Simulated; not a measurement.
**In started on a La site and a Ga vacancy in perovskite LaGaO3, 39 atoms, charge +1**

Aim: let the atoms about the defect relax, then read the frontier levels by PBEsol and HSE06.

Program: an electronic-structure code, PAW, plane waves. These are calculated values, not measurements.

### 1 Starting point

39 atoms (7 La, 1 In, 7 Ga, 24 O); a = 7.729 Å, b = 7.729 Å, c = 7.729 Å, α = 90.00°, β = 90.00°, γ = 90.00°. All atoms were shaken off their sites by about 0.02 Å along each axis. Defect site 1: (0.500, 0.500, 0.500). Defect site 2: (0.250, 0.250, 0.250).

Steps to follow: (2) PBEsol relaxation at the single k point (¼, ¼, ¼), on 8 threads of Intel Xeon Platinum 8259CL at 2.50GHz; (3) HSE06 single point at the single k point (¼, ¼, ¼), on 8 threads of Intel Xeon Platinum 8259CL at 2.50GHz.

### 2 Relaxation of the positions (PBEsol)

File in.yaml:

```yaml
crystal:
  lattice:
    - [7.729308, 0.000000, 0.000000]
    - [0.000000, 7.729308, 0.000000]
    - [0.000000, 0.000000, 7.729308]
  atoms:
    - { symbol: La, position: [0.998677, 0.001940, 0.003253] }
    - { symbol: La, position: [0.005783, 0.000815, 0.500245] }
    - { symbol: La, position: [0.000382, 0.499675, 0.001902] }
    - { symbol: La, position: [0.997628, 0.497461, 0.495915] }
    - { symbol: La, position: [0.497738, 0.001320, 0.001302] }
    - { symbol: La, position: [0.500620, 0.999026, 0.504403] }
    - { symbol: La, position: [0.502651, 0.496564, 0.999134] }
    - { symbol: In, position: [0.499223, 0.496802, 0.498349] }
    - { symbol: Ga, position: [0.245850, 0.250248, 0.748940] }
    - { symbol: Ga, position: [0.251157, 0.749540, 0.250569] }
    - { symbol: Ga, position: [0.252824, 0.748081, 0.751535] }
    - { symbol: Ga, position: [0.753077, 0.246652, 0.251930] }
    - { symbol: Ga, position: [0.749156, 0.247702, 0.751089] }
    - { symbol: Ga, position: [0.748011, 0.745356, 0.251357] }
    - { symbol: Ga, position: [0.752990, 0.749378, 0.749007] }
    - { symbol: O, position: [0.251412, 0.252241, 0.998395] }
    - { symbol: O, position: [0.251003, 0.249672, 0.498162] }
    - { symbol: O, position: [0.250300, 0.749750, 0.997251] }
    - { symbol: O, position: [0.247260, 0.751762, 0.496784] }
    - { symbol: O, position: [0.750989, 0.246782, 0.004957] }
    - { symbol: O, position: [0.749072, 0.249822, 0.501716] }
    - { symbol: O, position: [0.747563, 0.748842, 0.004248] }
    - { symbol: O, position: [0.745128, 0.752714, 0.502479] }
    - { symbol: O, position: [0.999942, 0.250724, 0.251270] }
    - { symbol: O, position: [0.997885, 0.246826, 0.748606] }
    - { symbol: O, position: [0.999370, 0.744994, 0.251905] }
    - { symbol: O, position: [0.999762, 0.750117, 0.752437] }
    - { symbol: O, position: [0.500076, 0.249067, 0.249763] }
    - { symbol: O, position: [0.504062, 0.248425, 0.749407] }
    - { symbol: O, position: [0.494113, 0.748556, 0.251484] }
    - { symbol: O, position: [0.496753, 0.751745, 0.754136] }
    - { symbol: O, position: [0.249195, 0.997290, 0.246572] }
    - { symbol: O, position: [0.255931, 0.001973, 0.750076] }
    - { symbol: O, position: [0.249047, 0.502668, 0.251932] }
    - { symbol: O, position: [0.247968, 0.502520, 0.751148] }
    - { symbol: O, position: [0.750187, 0.001264, 0.253326] }
    - { symbol: O, position: [0.747915, 0.999725, 0.752486] }
    - { symbol: O, position: [0.747114, 0.500836, 0.248075] }
    - { symbol: O, position: [0.753499, 0.502442, 0.745374] }
  symmetry: { detect: false }
kpoints:
  mp_grid: { grid: [1, 1, 1], shift: [0.25, 0.25, 0.25] }
hamiltonian:
  xc: pbesol
total_charge: 1
scf:
  occupations: { method: fermi_dirac, width: 0.01 }
relax:
  f_tol: 0.03
  max_steps: 80
  escape_saddle: false
  adjacent_minimum: "off"
output:
  forces: true
  eigenvalues: true
  populations: true
  charged_corrections: { epsilon: 27 }
```

Launch:

```console
$ dft run in.yaml --threads 8 --pin off --max-ram 13300MiB --runs-dir r --events-out ev --progress --plain
```

Standard output (excerpt; [...] marks lines left out):

```text
La: projections on atomic orbitals take those of the free atom [Kr 4d10] 4f0 5s2 5p6 5d1 6s2, of charge +0.00 (hamiltonian.pseudopotentials.projection_atoms); the dataset's partial waves leave at most 1.9e-5 of an orbital's norm unspanned inside its sphere
Pseudopotentials: kind: paw
Functional definition: PBEsol
[...]
Crystal: 39 atoms, lattice volume = 461.766 Å³
Basis set: ecut = 420 eV, 9045 PW (Γ), exchange–correlation on 108×108×108 points (8 copies of the dense FFT grid, shifted against one another)
Bands: 201, of which v1, the nominal top of the filled ones, is band 162 counted from 1 (161 counted from 0)
Symmetry: 1 space group operations
k-points: 1
[...]
SCF iter   1: F=—  HF=-88358.851802 eV  |F-HF|=—  |Δ(HF+E_count)|=         —  Δρ=2.83e-2  dr2=4.50e0  ethr=1.77e-3  ⟨swp⟩=5.0  Hψ=747  notcnv=0
[...]
SCF iter   8: F=-88357.979419 eV  HF=-88357.979426 eV  |F-HF|=6.60e-6  |Δ(HF+E_count)|=   1.08e-5  Δρ=4.10e-5  dr2=8.86e-6  ethr=6.94e-9  ⟨swp⟩=13.0  Hψ=986  notcnv=0
[...]
relax step   1: F+E_penalty+E_count = -88357.97941939 eV  Δ(F+E_penalty+E_count) = +0.000e0 eV  max|allowed force component| = 1.067e0 eV/Å  Δτ_max = 0.0000 Å  (8 SCF iters, dr2 threshold 2.25e-5 eV, accepted)
[...]
relax step   5: F+E_penalty+E_count = -88359.11499311 eV  Δ(F+E_penalty+E_count) = -2.675e-1 eV  max|allowed force component| = 5.869e-1 eV/Å  Δτ_max = 0.1952 Å  (10 SCF iters, dr2 threshold 1.00e-4 eV, accepted)
[...]
[... 3 atoms left out ...]
    - { symbol: O, position: [0.5087695239199531, 0.19954151088455874, 0.2835413845298665] }
[... 1 atom left out ...]
    - { symbol: O, position: [0.5035624866258762, 0.7971145045550946, 0.24139777373221052] }
[... 3 atoms left out ...]
    - { symbol: O, position: [0.28841315572533993, 0.5067545249430138, 0.20483022676088197] }
[... 3 atoms left out ...]
    - { symbol: O, position: [0.682454274421938, 0.5006193447167832, 0.30815668053042794] }
[... 1 atom left out; the next input holds them all, rounded ...]
--- Löwdin populations: 39 sites ---
  site symbol       q [e]
     0     La      9.9192
     1     La      9.9652
     2     La      9.9639
     3     La      9.9351
     4     La      9.9588
     5     La      9.9359
     6     La      9.9361
     7     In     11.8218
     8     Ga     12.1384
     9     Ga     12.1393
    10     Ga     12.1268
    11     Ga     12.1404
    12     Ga     12.1236
    13     Ga     12.1241
    14     Ga     12.1177
    15      O      6.4725
    16      O      6.5103
    17      O      6.5262
    18      O      6.5819
    19      O      6.5522
    20      O      6.5220
    21      O      6.5598
    22      O      6.5380
    23      O      6.4676
    24      O      6.5269
    25      O      6.5437
    26      O      6.5610
    27      O      6.5116
    28      O      6.5981
    29      O      6.5138
    30      O      6.5287
    31      O      6.4509
    32      O      6.5306
    33      O      6.5241
    34      O      6.5100
    35      O      6.5221
    36      O      6.5484
    37      O      6.5875
    38      O      6.5138
  spilling = 0.002938 (of n_electrons = 324.000000)
```

Wall time 63 s (8 threads of Intel Xeon Platinum 8259CL at 2.50GHz, shared host); peak memory 1.1 GiB.

The walk:

```csv
accepted step,energy change (eV),largest force component (eV/Å),SCF cycles
1,0.000,1.067,8
2,-0.333,0.614,16
3,-0.591,0.539,11
4,-0.868,0.509,11
5,-1.136,0.587,10
6,-1.634,0.743,8
7,-2.278,0.518,11
8,-2.825,0.355,12
9,-3.191,0.264,8
10,-3.380,1.238,7
11,-3.671,0.382,7
12,-3.831,0.249,7
13,-3.903,0.269,7
14,-3.948,0.315,7
15,-4.070,0.106,7
16,-4.080,0.054,7
17,-4.081,0.053,8
18,-4.082,0.024,7
```

Largest shifts, less the median shift:

```csv
atom,shift (Å),dx,dy,dz
In8,0.897,-0.521,-0.516,-0.517
O38,0.683,-0.516,-0.015,0.447
O29,0.663,-0.046,0.437,-0.497
O19,0.627,0.247,-0.575,0.025
O34,0.478,0.288,0.018,-0.382
O28,0.468,0.051,-0.396,0.243
O20,0.449,-0.321,0.306,-0.066
O17,0.431,-0.362,0.228,0.053
```

Neighbours of the placed atom In8, before and after:

```csv
atom,before (Å),after (Å),own shift (Å)
O34,2.715,2.175,0.476
O17,2.707,2.187,0.428
O28,2.713,2.214,0.468
O38,2.723,2.217,0.682
O29,2.730,2.245,0.658
O19,2.771,2.308,0.622
Ga12,3.349,3.103,0.082
Ga9,3.349,3.104,0.073
```

Levels at the Fermi energy are partly filled, so no gap is read here.

(Part 1 of 2 ends here.)
